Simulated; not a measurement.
# 10 H2O + 1 H2CO in a periodic box: molecular dynamics, part 2 of 3

Purpose: to see how the packed molecules move, order and perhaps react. The start is relaxed first. Runs: 20 steps of 0.75 fs under a Langevin thermostat at 1000 K; 40 steps of 0.5 fs under a Langevin thermostat at 1000 K. The molecules were packed at random to 1.074 g/cm³.

DFT r2SCAN+D3(BJ), plane waves, PAW, scalar-relativistic, no spin polarisation. Earlier steps stand in the parts before.

## (5) The output, continued: dynamics from the start

Output, continued (excerpt; [...] marks lines left out):

```text
[...]
md step     3: t =     2.25 fs  T =   775.9 K  F+E_penalty+E_count = -6858.72278805 eV  E_kin = 3.410009 eV  (9 SCF iters, 3 dispersion substeps)
[...]
md step     7: t =     5.25 fs  T =   786.7 K  F+E_penalty+E_count = -6858.49971916 eV  E_kin = 3.457444 eV  (7 SCF iters, 3 dispersion substeps)
[...]
  atom   3  H     -1.18690993    -0.04768174    -0.21568886
  atom   4  O     -1.21859772    -1.53326249     0.59835738
  atom   5  H      0.74011162     0.62738032    -0.10435190
  atom   6  H      0.37100205     0.23442568    -0.25328688
  atom   7  O     -1.05329180     0.95244851    -0.65909443
  atom   8  H      1.22181194    -0.96935219     0.45721189
[...]
--- MD trajectory: 20 steps, t = 0.0 → 15.0 fs ---
  final state: T = 642.9 K   F+E_penalty+E_count = -6857.65801183 eV   E_kin = 2.825391 eV
```

Run time: 9.2 min. Hardware: 1 thread of AMD EPYC 7R13 (Zen 3), shared host; peak memory 1.2 GiB.

## (6) The trajectory

One step in 2; energies are changes from step 0; msd is the mean square displacement from the start, the centre of mass held:

```
time (fs)  T (K)  potential energy change (meV/atom)  msd H (Å²)  msd C (Å²)  msd O (Å²)
      0.0    971                                 0.0       0.000       0.000       0.000
      1.5    849                                23.5       0.005       0.000       0.000
      3.0    757                                31.6       0.015       0.001       0.002
      4.5    803                                29.5       0.028       0.002       0.003
      6.0    715                                53.5       0.044       0.004       0.006
      7.5    645                                61.5       0.060       0.007       0.009
      9.0    800                                45.3       0.074       0.013       0.012
     10.5    761                                51.0       0.091       0.023       0.016
     12.0    631                                66.1       0.108       0.034       0.020
     13.5    705                                57.4       0.122       0.044       0.024
     15.0    643                                65.2       0.137       0.052       0.030
```

time (fs), T (K) and a bar:
```
      0.0        971 ##############################
      0.8        945 ############################
      1.5        849 ###################
      2.2        776 #############
      3.0        757 ###########
      3.8        842 ###################
      4.5        803 ###############
      5.2        787 ##############
      6.0        715 #######
      6.8        696 ######
      7.5        645 #
      8.2        710 #######
      9.0        800 ###############
      9.8        787 ##############
     10.5        761 ###########
     11.2        690 #####
     12.0        631 
     12.8        665 ###
     13.5        705 #######
     14.2        701 ######
     15.0        643 #
```

Pair distribution over the second half of the run:

```
r (Å)  g H–H  g O–H  g O–O
 0.68   0.00   0.00   0.00
 0.84   0.00   2.29   0.00
 1.00   0.00  11.39   0.00
 1.16   0.00   0.28   0.00
 1.32   0.10   0.00   0.00
 1.48   1.54   0.00   0.00
 1.64   1.58   0.32   0.00
 1.80   0.50   1.44   0.00
 1.96   0.55   1.14   0.00
 2.12   0.89   0.59   0.00
 2.28   0.95   0.18   0.00
 2.44   1.00   0.19   0.19
 2.60   1.31   0.58   0.69
 2.76   0.97   1.04   3.15
 2.92   0.99   1.11   1.81
 3.08   0.71   1.31   1.60
 3.24   0.81   1.55   0.75
```

First peaks of g(r) (not always the tallest), and, where a minimum follows, the mean number of second-named atoms round a first-named one up to the next minimum:

```
pair  peak (Å)  height  minimum (Å)  neighbours
 H–H      1.56     2.2         1.80         1.2
 O–H      1.00    11.4         1.32         1.8
 O–O      2.84     3.2            -           -
```

## (7) Snapshots as a file

Extended XYZ, with forces in eV/Å:

```xyz
34
Lattice="6.875 0.000 0.000 0.000 6.875 0.000 0.000 0.000 6.875" Properties=species:S:1:pos:R:3:forces:R:3 pbc="T T T" time_fs=5.2 T=787 dE=1.3760
O     3.096    1.130    2.292    0.807    1.883   -1.101
H     2.407    1.510    1.698    0.542   -0.671    0.583
H     3.829    1.837    2.103   -1.604   -0.536    0.738
O     0.670    3.021    3.846   -0.108    0.044   -0.063
H     0.599    2.149    4.245   -0.018    0.102    0.152
H    -0.049    3.589    4.215    0.119   -0.309    0.023
O     5.849    4.907    4.902   -0.406   -0.151   -0.272
H     5.243    5.358    4.279    0.871   -0.165    0.569
H     6.606    5.484    5.151   -0.437    0.334   -0.408
O     5.269   -0.033    1.202    1.343    2.266   -0.678
H     4.544    0.364    1.775    0.875   -0.561   -0.993
H     5.875    0.753    0.802   -2.029   -1.972    1.336
O     2.959    5.550    0.304   -1.398   -0.930   -0.433
H     3.758    6.092    0.336   -0.046    0.353    0.732
H     2.392    5.561    1.110    1.296    0.427   -0.141
O     4.373    3.553    2.124   -0.708   -0.351   -0.017
H     5.321    3.705    1.999    0.056    0.310   -0.496
H     3.886    3.980    1.381    0.709   -0.150    0.465
O     1.820    5.204    2.915   -0.047   -0.740    0.992
H     1.622    5.885    3.571    0.036    0.506   -0.129
H     1.784    4.393    3.494   -0.085    0.480   -1.097
O    -0.136    4.524    1.064    0.410   -1.540   -0.594
H    -0.645    5.311    0.904   -0.571    0.989    0.147
H     0.485    4.702    1.776    0.321    0.362    0.458
O     6.564    1.989    6.605   -1.664    1.841    0.123
H     6.807    2.912    6.894    0.672   -0.740    0.253
H     5.617    2.270    6.432    0.768   -1.103   -0.124
O     1.098   -0.141    5.402   -0.221   -0.623    2.198
H     1.608   -0.643    6.150   -0.373    1.013   -1.570
H     0.494    0.469    5.913    0.892   -0.449   -0.761
O     3.753    2.351    6.147   -0.040   -0.011    1.094
C     3.402    2.871    5.132    0.354    0.727   -3.156
H     3.258    3.957    4.881   -0.124   -0.068    1.427
H     3.343    2.353    4.143   -0.193   -0.567    0.742
34
Lattice="6.875 0.000 0.000 0.000 6.875 0.000 0.000 0.000 6.875" Properties=species:S:1:pos:R:3:forces:R:3 pbc="T T T" time_fs=9.8 T=787 dE=1.4910
O     3.101    1.075    2.317    1.476    0.568    0.220
H     2.569    1.577    1.713   -1.013    0.096   -0.677
H     3.887    1.687    2.243   -0.851    0.101    0.602
O     0.669    3.032    3.879   -0.137   -0.339   -0.059
H     0.491    2.123    4.130    0.131   -0.090    0.198
H    -0.067    3.559    4.247   -0.013    0.038    0.031
O     5.857    4.920    4.937    1.607   -1.195    1.086
H     5.215    5.410    4.488   -1.469    1.137   -1.138
H     6.617    5.514    5.090   -0.159    0.037   -0.059
O     5.238    0.006    1.196    2.791    0.097   -1.849
H     4.530    0.324    1.730   -0.961    0.627    0.692
H     5.817    0.745    0.796   -1.290   -0.995    0.946
O     2.955    5.585    0.301    0.551    0.035   -1.105
H     3.719    6.188    0.500   -1.088   -0.699    0.090
H     2.348    5.467    1.034    0.325    0.343    0.801
O     4.383    3.546    2.135   -0.072   -0.553    0.463
H     5.317    3.771    2.024    0.348    0.091   -0.230
H     3.971    3.998    1.392   -0.274    0.158   -0.306
O     1.803    5.117    2.931   -0.286    2.653   -0.379
H     1.547    5.923    3.474    0.621   -1.715   -0.480
H     1.823    4.321    3.451   -0.376   -0.438    0.657
O    -0.177    4.568    1.051   -0.262    1.376    0.495
H    -0.705    5.438    0.991    0.728   -1.493    0.122
H     0.394    4.712    1.848   -0.093   -0.069   -0.535
O     6.535    1.999    6.580   -0.124    1.075    0.695
H     7.012    2.835    6.876   -0.964   -1.154   -0.318
H     5.584    2.252    6.626    0.635    0.134   -0.305
O     1.117   -0.081    5.364   -0.169   -0.555   -0.981
H     1.637   -0.605    5.989    0.509    0.026    0.436
H     0.422    0.360    5.849   -0.094    0.634    0.501
O     3.749    2.354    6.112   -0.792    0.751   -1.132
C     3.398    2.850    5.047    1.359   -1.194   -0.557
H     3.289    3.914    4.831   -0.309    0.586    0.884
H     3.355    2.280    4.072   -0.286   -0.075    1.193
34
Lattice="6.875 0.000 0.000 0.000 6.875 0.000 0.000 0.000 6.875" Properties=species:S:1:pos:R:3:forces:R:3 pbc="T T T" time_fs=15.0 T=643 dE=2.2177
O     3.098    1.019    2.335    0.934    0.820    0.242
H     2.586    1.546    1.704    0.046   -0.212   -0.011
H     3.875    1.633    2.479   -1.187   -0.048   -0.216
O     0.683    3.040    3.912   -1.219   -1.533    0.598
H     0.387    2.125    4.118    0.740    0.627   -0.104
H    -0.059    3.553    4.310    0.371    0.234   -0.253
O     5.891    4.944    4.986   -1.053    0.953   -0.659
H     5.147    5.515    4.648    1.222   -0.969    0.457
H     6.673    5.532    5.007   -0.173    0.018    0.146
O     5.233    0.027    1.176   -0.474    0.468    0.703
H     4.400    0.279    1.727    1.857    0.133   -1.270
H     5.716    0.804    0.781   -0.812   -0.704    0.683
O     2.932    5.622    0.307   -1.699   -1.478   -0.006
H     3.537    6.185    0.736    1.647    1.261   -0.070
H     2.402    5.378    1.095   -0.318   -0.191   -0.443
O     4.398    3.547    2.147    0.419    1.204   -1.627
H     5.349    3.828    2.038   -0.600   -0.530    0.182
H     4.065    4.059    1.338    0.066   -1.169    1.394
O     1.763    5.037    2.944    1.409   -2.513   -3.093
H     1.527    5.772    3.407   -0.752    2.864    2.592
H     1.903    4.234    3.470   -0.528    0.572    0.089
O    -0.223    4.622    1.025    1.071   -1.170    0.867
H    -0.720    5.420    1.108   -1.248    1.567   -0.658
H     0.283    4.723    1.853    0.676   -0.504   -0.162
O     6.498    2.016    6.561   -0.272   -2.277   -0.566
H     7.134    2.651    6.817    0.410    1.414    0.533
H     5.607    2.328    6.685   -0.495    1.012   -0.035
O     1.150   -0.025    5.325    0.962   -1.167    0.236
H     1.871   -0.525    5.868   -1.769    1.222   -0.351
H     0.421    0.300    5.885    0.861   -0.009    0.231
O     3.742    2.369    6.043   -0.297    0.054   -1.109
C     3.414    2.833    4.949    0.742    0.078    3.094
H     3.304    3.932    4.956   -0.218   -0.152   -0.815
H     3.269    2.160    4.124   -0.320    0.124   -0.598
```

Reading of run 1. Against a set 1000 K the second half averages 704 K with a spread of 55 K (in equilibrium 34 atoms would scatter by about 140 K, over a far longer run); 57 meV/atom has gone into potential energy, and a thermostat that acts over some 50 fs has not made it up in 15 fs. Over the second half H atoms stand 0.3 Å (root mean square) from where they began, and the farthest move is 0.7 Å.

## (8) Run 2

40 steps of 0.5 fs under a Langevin thermostat at 1000 K, starting from the last frame of an earlier run, with new velocities.

Input file input.yaml:

```yaml
crystal:
  lattice:
    - [6.874639, 0.0, 0.0]
    - [0.0, 6.874639, 0.0]
    - [0.0, 0.0, 6.874639]
  atoms:
    - { symbol: O, position: [0.45065419, 0.14823179, 0.33962999] }
    - { symbol: H, position: [0.37617707, 0.22482623, 0.24791014] }
    - { symbol: H, position: [0.56368683, 0.23752671, 0.36056531] }
    - { symbol: O, position: [0.09935643, 0.44216398, 0.56902806] }
    - { symbol: H, position: [0.05633342, 0.30911826, 0.59906299] }
    - { symbol: H, position: [-0.0085241, 0.51686624, 0.62693274] }
    - { symbol: O, position: [0.85683964, 0.7191307, 0.72527217] }
    - { symbol: H, position: [0.74876387, 0.80221451, 0.67615162] }
    - { symbol: H, position: [0.97061233, 0.80470513, 0.72837508] }
    - { symbol: O, position: [0.76124094, 0.00396995, 0.17106557] }
    - { symbol: H, position: [0.63998459, 0.04056194, 0.25126943] }
    - { symbol: H, position: [0.83143133, 0.1169698, 0.11356334] }
    - { symbol: O, position: [0.42652814, 0.81776686, 0.04460154] }
    - { symbol: H, position: [0.51455528, 0.8997245, 0.10702291] }
    - { symbol: H, position: [0.34941767, 0.78228093, 0.15926752] }
    - { symbol: O, position: [0.63972618, 0.51588694, 0.31237127] }
    - { symbol: H, position: [0.77802353, 0.55676241, 0.29652186] }
    - { symbol: H, position: [0.5912929, 0.59041568, 0.19457408] }
    - { symbol: O, position: [0.25649657, 0.73269386, 0.42822863] }
    - { symbol: H, position: [0.22209352, 0.83966566, 0.49559907] }
    - { symbol: H, position: [0.27679209, 0.61590678, 0.50468399] }
    - { symbol: O, position: [-0.0324497, 0.67236947, 0.1490881] }
    - { symbol: H, position: [-0.1047235, 0.7883606, 0.16112021] }
    - { symbol: H, position: [0.04118749, 0.68699302, 0.26953175] }
    - { symbol: O, position: [0.94516119, 0.29329564, 0.95442608] }
    - { symbol: H, position: [1.03778961, 0.38565483, 0.99167838] }
    - { symbol: H, position: [0.81565409, 0.33859429, 0.97241525] }
    - { symbol: O, position: [0.16727999, -0.00369097, 0.77456599] }
    - { symbol: H, position: [0.27216955, -0.0763789, 0.8535168] }
    - { symbol: H, position: [0.06120334, 0.04360111, 0.85597899] }
    - { symbol: O, position: [0.54433833, 0.34465712, 0.87905159] }
    - { symbol: C, position: [0.49657461, 0.41216179, 0.71992571] }
    - { symbol: H, position: [0.480669, 0.57198957, 0.72086446] }
    - { symbol: H, position: [0.47555007, 0.31419161, 0.59991268] }
basis:
  ecutwfc: 500.0
kpoints:
  mp_grid: { grid: [1, 1, 1] }
hamiltonian:
  xc: r2scan
  dispersion: d3bj
scf:
  occupations: { method: fermi_dirac, width: 0.02 }
  lower_state_search: "off"
md:
  timestep: 0.5
  n_steps: 40
  ensemble: nvt_langevin
  temperature: 1000.0
  initial_velocities: maxwell_boltzmann
  seed: 403259
  friction: 0.01
```

On the command line:

```
$ dft run input.yaml --threads 1 --pin off --max-ram 3072MiB --backend cpu --events-out ev --progress --plain --runs-dir out
```

Log (excerpt; [...] marks lines left out):

```text
Warning: md: disabling space-group detection — thermal motion breaks the input geometry's symmetry, so no spatial operation reduces the k-mesh or symmetrises the density; time reversal is kept, so that k and −k are solved as one point where they differ and the mesh holds both, and exact [...]
Warning: the engine holds no damping parameters fitted to this dispersion correction and functional, so the run takes those fitted to r2scan beside the three-body term, which d3bj leaves out (hamiltonian.dispersion, under Limitations)
Warning: RAYON_NUM_THREADS=1 ignored (pool sized by the plan → 1); use --threads N
[...]
[... 1 set-up line as earlier in the session ...]
[...]
md step     0: t =     0.00 fs  T =   970.6 K  F+E_penalty+E_count = -6857.65801147 eV  E_kin = 4.265580 eV  (9 SCF iters)
[...]
md step     3: t =     1.50 fs  T =   931.9 K  F+E_penalty+E_count = -6857.46681593 eV  E_kin = 4.095503 eV  (9 SCF iters)
[...]
md step     6: t =     3.00 fs  T =   898.4 K  F+E_penalty+E_count = -6857.10406244 eV  E_kin = 3.948246 eV  (6 SCF iters)
[...]
md step     9: t =     4.50 fs  T =   884.9 K  F+E_penalty+E_count = -6857.04614982 eV  E_kin = 3.889069 eV  (6 SCF iters)
[...]
md step    10: t =     5.00 fs  T =   868.1 K  F+E_penalty+E_count = -6857.00504633 eV  E_kin = 3.815191 eV  (9 SCF iters)
[...]
md step    11: t =     5.50 fs  T =   854.1 K  F+E_penalty+E_count = -6856.92970611 eV  E_kin = 3.753835 eV  (6 SCF iters)
[...]
```

## (9) The log goes on: dynamics from the last frame of the run before

The log, continued (excerpt; [...] marks lines left out):

```text
[...]
md step    12: t =     6.00 fs  T =   814.7 K  F+E_penalty+E_count = -6856.82972411 eV  E_kin = 3.580263 eV  (6 SCF iters)
[...]
md step    19: t =     9.50 fs  T =   814.4 K  F+E_penalty+E_count = -6856.84796769 eV  E_kin = 3.579002 eV  (6 SCF iters)
[...]
md step    26: t =    13.00 fs  T =   913.5 K  F+E_penalty+E_count = -6856.96954289 eV  E_kin = 4.014651 eV  (6 SCF iters)
[...]
  atom   3  H     -0.70349602    -0.84168984    -0.71508250
  atom   4  O     -0.46253318    -0.47326076     0.07688847
  atom   5  H      0.21283131     0.23968014    -0.15734558
  atom   6  H      0.16946670     0.21711064     0.11621505
  atom   7  O     -1.53931673    -1.12106071     0.16657211
  atom   8  H     -0.28792359    -0.52617282    -0.04654537
[...]
--- MD trajectory: 40 steps, t = 0.0 → 20.0 fs ---
  final state: T = 885.5 K   F+E_penalty+E_count = -6856.74282997 eV   E_kin = 3.891468 eV
```

It took 15 min on 1 thread of AMD EPYC 7R13 (Zen 3), shared host; peak memory 1.2 GiB.

## (10) Frames and traces

One step in 2; energies are changes from step 0; msd is the mean square displacement from the start, the centre of mass held:

```
time (fs)  T (K)  potential energy change (meV/atom)  msd H (Å²)  msd C (Å²)  msd O (Å²)
      0.0    971                                 0.0       0.000       0.000       0.000
      1.0    967                                 1.7       0.002       0.000       0.000
      2.0    888                                10.3       0.008       0.001       0.001
      3.0    898                                16.3       0.017       0.003       0.001
      4.0    897                                17.2       0.028       0.004       0.003
      5.0    868                                19.2       0.040       0.007       0.004
      6.0    815                                24.4       0.052       0.010       0.006
      7.0    778                                28.3       0.065       0.014       0.008
      8.0    771                                28.5       0.078       0.019       0.010
      9.0    762                                26.1       0.091       0.025       0.012
     10.0    853                                21.4       0.106       0.031       0.014
     11.0    889                                18.0       0.122       0.039       0.017
     12.0    910                                18.7       0.140       0.047       0.019
     13.0    913                                20.2       0.158       0.054       0.022
     14.0    910                                19.8       0.176       0.062       0.026
     15.0    919                                20.4       0.194       0.072       0.029
     16.0    880                                21.2       0.213       0.083       0.033
     17.0    894                                22.0       0.233       0.096       0.037
     18.0    859                                26.8       0.256       0.111       0.041
     19.0    872                                29.7       0.278       0.127       0.045
     20.0    885                                26.9       0.301       0.144       0.049
```

time (fs), T (K) and a bar:
```
      0.0        971 ##############################
      1.0        967 #############################
      1.5        932 #########################
      2.5        892 ###################
      3.5        910 ######################
      4.5        885 ##################
      5.0        868 ################
      6.0        815 #########
      7.0        778 ###
      8.0        771 ###
      8.5        753 
      9.5        814 ########
     10.5        896 ####################
     11.5        893 ###################
     12.0        910 ######################
     13.0        913 ######################
     14.0        910 ######################
     15.0        919 #######################
     15.5        890 ###################
     16.5        871 ################
     17.5        872 ################
     18.5        843 ############
     19.0        872 ################
     20.0        885 ##################
```

Pair distribution over the second half of the run:

```
r (Å)  g H–H  g O–H  g O–O
 0.68   0.00   0.00   0.00
 0.84   0.00   2.89   0.00
 1.00   0.00  11.29   0.00
 1.16   0.00   0.04   0.00
 1.32   0.42   0.00   0.00
 1.48   1.55   0.26   0.00
 1.64   1.31   0.08   0.00
 1.80   0.26   0.72   0.00
 1.96   0.52   0.94   0.00
 2.12   0.66   1.16   0.00
 2.28   0.87   0.40   0.09
 2.44   1.22   0.30   0.42
 2.60   1.25   0.76   0.90
 2.76   0.92   0.94   1.79
 2.92   1.00   1.26   2.52
 3.08   1.13   1.06   2.11
 3.24   1.07   1.20   1.42
```

First peaks of g(r) (not always the tallest), and, where a minimum follows, the mean number of second-named atoms round a first-named one up to the next minimum:

```
pair  peak (Å)  height  minimum (Å)  neighbours
 H–H      1.56     1.9         1.80         1.1
 O–H      1.00    11.3         1.24         1.8
 O–O      3.00     2.7            -           -
```

(Continued in part 3 of 3.)
